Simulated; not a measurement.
# Mg2H3: from a guess to a relaxed structure

The task: take a trial cell of Mg2H3 to zero force and stress.

Method: DFT PBE, scalar-relativistic, plane waves, PAW.

## Step 1: The starting structure

Symmetry: P-31m, No. 162, trigonal system. The conventional cell has a = 4.650 Å, b = 4.650 Å, c = 4.286 Å, α = 90.00°, β = 90.00°, γ = 120.00°. Mg (site symmetry 32) is surrounded by 6 H at 1.88 Å. Mg (site symmetry -3m) has 6 H at 1.88 Å and 2 Mg at 2.14 Å as nearest neighbours. H (site symmetry m) is surrounded by 4 Mg at 1.88 Å.

Structure file:

```cif
data_structure
_symmetry_space_group_name_H-M 'P-31m'
_symmetry_Int_Tables_number 162
_cell_length_a 4.6504
_cell_length_b 4.6504
_cell_length_c 4.2856
_cell_angle_alpha 90.000
_cell_angle_beta 90.000
_cell_angle_gamma 120.000
_cell_volume 80.26
loop_
_atom_site_label
_atom_site_type_symbol
_atom_site_symmetry_multiplicity
_atom_site_Wyckoff_symbol
_atom_site_fract_x
_atom_site_fract_y
_atom_site_fract_z
_atom_site_occupancy
Mg1 Mg 2 c 0.33333 0.66667 0.00000 1
Mg2 Mg 1 b 0.00000 0.00000 0.50000 1
Mg3 Mg 1 a 0.00000 0.00000 0.00000 1
H1 H 6 k 0.33340 0.00000 0.25000 1
```

A structure generator made this guess: 3-, 6-connected net, the two elements on its two kinds of vertex, guests in its cages (P-31m, No. 162). Its size is a rough estimate.

## Step 2: The guess as it stands, on a coarse mesh

The input, input.yaml:

```yaml
crystal:
  lattice:
    - [4.65041054, 0.0, 0.0]
    - [-2.32520527, 4.02737367, 0.0]
    - [0.0, 0.0, 4.28559603]
  atoms:
    - { symbol: Mg, position: [0.33333333, 0.66666667, 0.0] }
    - { symbol: Mg, position: [0.66666667, 0.33333333, 0.0] }
    - { symbol: Mg, position: [0.0, 0.0, 0.5] }
    - { symbol: Mg, position: [0.0, 0.0, 0.0] }
    - { symbol: H, position: [0.33340001, 0.0, 0.25] }
    - { symbol: H, position: [0.0, 0.33340001, 0.25] }
    - { symbol: H, position: [0.66659999, 0.66659999, 0.25] }
    - { symbol: H, position: [0.0, 0.66659999, 0.75] }
    - { symbol: H, position: [0.66659999, 0.0, 0.75] }
    - { symbol: H, position: [0.33340001, 0.33340001, 0.75] }
basis:
  ecutwfc: 420
kpoints:
  mp_grid: { grid: [6, 6, 4] }
hamiltonian:
  xc: pbe
scf:
  occupations: { method: gaussian, width: 0.1 }
  lower_state_search: "off"
output:
  forces: true
  stress: true
  eigenvalues: true
```

Command:

```bash
> dft run input.yaml --threads 1 --pin off --max-ram 2560MiB --backend cpu --events-out ev --progress --plain --runs-dir out
```

Standard output (excerpt; [...] marks lines left out):

```text
[...]
SCF converged after 8 iterations
Free energy (F): -7784.637228 eV
[...]
E sigma→0 (E₀):  -7784.627126 eV
Entropy (-TS):   -0.020205 eV (-2.021 meV/atom)
Fermi energy:    9.103100 eV
[...]
--- Forces (eV/Å), atoms counted from 1 ---
  atom   1  Mg     0.00000000    -0.00000000     0.00000000
  atom   2  Mg     0.00000000     0.00000000     0.00000000
  atom   3  Mg     0.00000000     0.00000000     0.00000000
  atom   4  Mg     0.00000000     0.00000000     0.00000000
  atom   5  H     -0.03373172     0.00000000    -0.02788435
  atom   6  H      0.01686586    -0.02921253    -0.02788435
  atom   7  H      0.01686586     0.02921253    -0.02788435
  atom   8  H     -0.01686586     0.02921253     0.02788435
[...]
--- Stress (GPa, compression-positive) ---
       30.142463       0.000000       0.000000
       -0.000000      30.142463       0.000000
        0.000000       0.000000      45.936781
  P = ⅓ Tr σ = 35.4072 GPa (354.072 kbar)
--- Band table (eV; the first three rows and the last of 24) ---
[...]
```

Run time: 3.5 s. Hardware: 1 thread of Arm Neoverse V2, shared host; peak memory 0.32 GiB.

The probe gives pressure 35.4 GPa, largest force 0.04 eV/Å, gap on this mesh none (metal). A guess like this is first relaxed loosely on the coarse mesh.

(Continued in part 2 of 4.)
